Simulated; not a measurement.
# PrOs2C: a trial structure relaxed

Where does this trial cell of PrOs2C go when cell and atoms are let free?

Computed with an electronic-structure code (DFT PBE, scalar-relativistic, plane waves, PAW; 4f electrons in the core of a trivalent norm-conserving potential, unless a step's input says otherwise).

### Step 1. The starting structure

It takes space group P4/mmm (No. 123, tetragonal). Conventional cell: a = 3.526 Å, b = 3.526 Å, c = 6.778 Å, α = 90.00°, β = 90.00°, γ = 90.00°. Pr (site symmetry 4/mmm) has 2 Os at 2.05 Å in its first shell of neighbours. Os (site symmetry 4mm) is surrounded by 1 C at 1.34 Å. C (site symmetry 4/mmm) has 2 Os at 1.34 Å in its first shell of neighbours.

As a file:

```cif
data_structure
_symmetry_space_group_name_H-M 'P 1'
_symmetry_Int_Tables_number 1
_cell_length_a 3.5256
_cell_length_b 3.5256
_cell_length_c 6.7783
_cell_angle_alpha 90.000
_cell_angle_beta 90.000
_cell_angle_gamma 90.000
_cell_volume 84.25
loop_
_atom_site_label
_atom_site_type_symbol
_atom_site_fract_x
_atom_site_fract_y
_atom_site_fract_z
_atom_site_occupancy
Pr1 Pr 0.00000 0.00000 0.00000 1
Os1 Os 0.00000 0.00000 0.30196 1
Os2 Os 0.00000 0.00000 0.69804 1
C1 C 0.00000 0.00000 0.50000 1
```

Recipe of the guess: random cell by space group and Wyckoff sites (P4/mmm, No. 123). Lengths come from tabulated atomic sizes and are only a guess.

### Step 2. A first look at the guess

File input.yaml:

```yaml
crystal:
  lattice:
    - [3.52560211, 0.0, 0.0]
    - [0.0, 3.52560211, 0.0]
    - [0.0, 0.0, 6.77826875]
  atoms:
    - { symbol: Pr, position: [0.0, 0.0, 0.0] }
    - { symbol: Os, position: [0.0, 0.0, 0.3019621] }
    - { symbol: Os, position: [0.0, 0.0, 0.6980379] }
    - { symbol: C, position: [0.0, 0.0, 0.5] }
basis:
  ecutwfc: 660
kpoints:
  mp_grid: { grid: [6, 6, 4] }
hamiltonian:
  xc: pbe
  pseudopotentials:
    kind: paw
    paw: { Pr: "pseudopotentials/pbe/nc/lanthanide_3plus/Pr.nc.paw" }
scf:
  occupations: { method: gaussian, width: 0.1 }
  lower_state_search: "off"
output:
  forces: true
  stress: true
  eigenvalues: true
```

Launch:

```bash
$ dft run input.yaml --threads 1 --pin off --max-ram 2560MiB --backend cpu --events-out ev --progress --plain --runs-dir out
```

What it wrote, cut to the lines that bear on the results:

```text
[...]
SCF converged after 10 iterations
Free energy (F): -23987.987143 eV
[...]
E sigma→0 (E₀):  -23987.978415 eV
Entropy (-TS):   -0.017457 eV (-4.364 meV/atom)
Fermi energy:    12.836812 eV
[...]
--- Forces (eV/Å), atoms counted from 1 ---
  atom   1  Pr    -0.00000000     0.00000000     0.00000000
  atom   2  Os    -0.00000000     0.00000000   -34.50094883
  atom   3  Os     0.00000000     0.00000000    34.50094883
  atom   4  C     -0.00000000    -0.00000000     0.00000000
[...]
--- Stress (GPa, compression-positive) ---
       -3.972662      -0.000000       0.000000
       -0.000000      -3.972662       0.000000
        0.000000       0.000000     434.862258
  P = ⅓ Tr σ = 142.3056 GPa (1423.056 kbar)
--- Band table (eV; the first three rows and the last of 30) ---
[...]
```

It took 19 s on 1 thread of Arm Neoverse N1, shared host; peak memory 0.4 GiB.

Read-out: pressure 142.3 GPa, largest force 34.50 eV/Å, gap on this mesh none (metal). A cheap, loose relaxation comes first.

(Continued in part 2 of 3.)
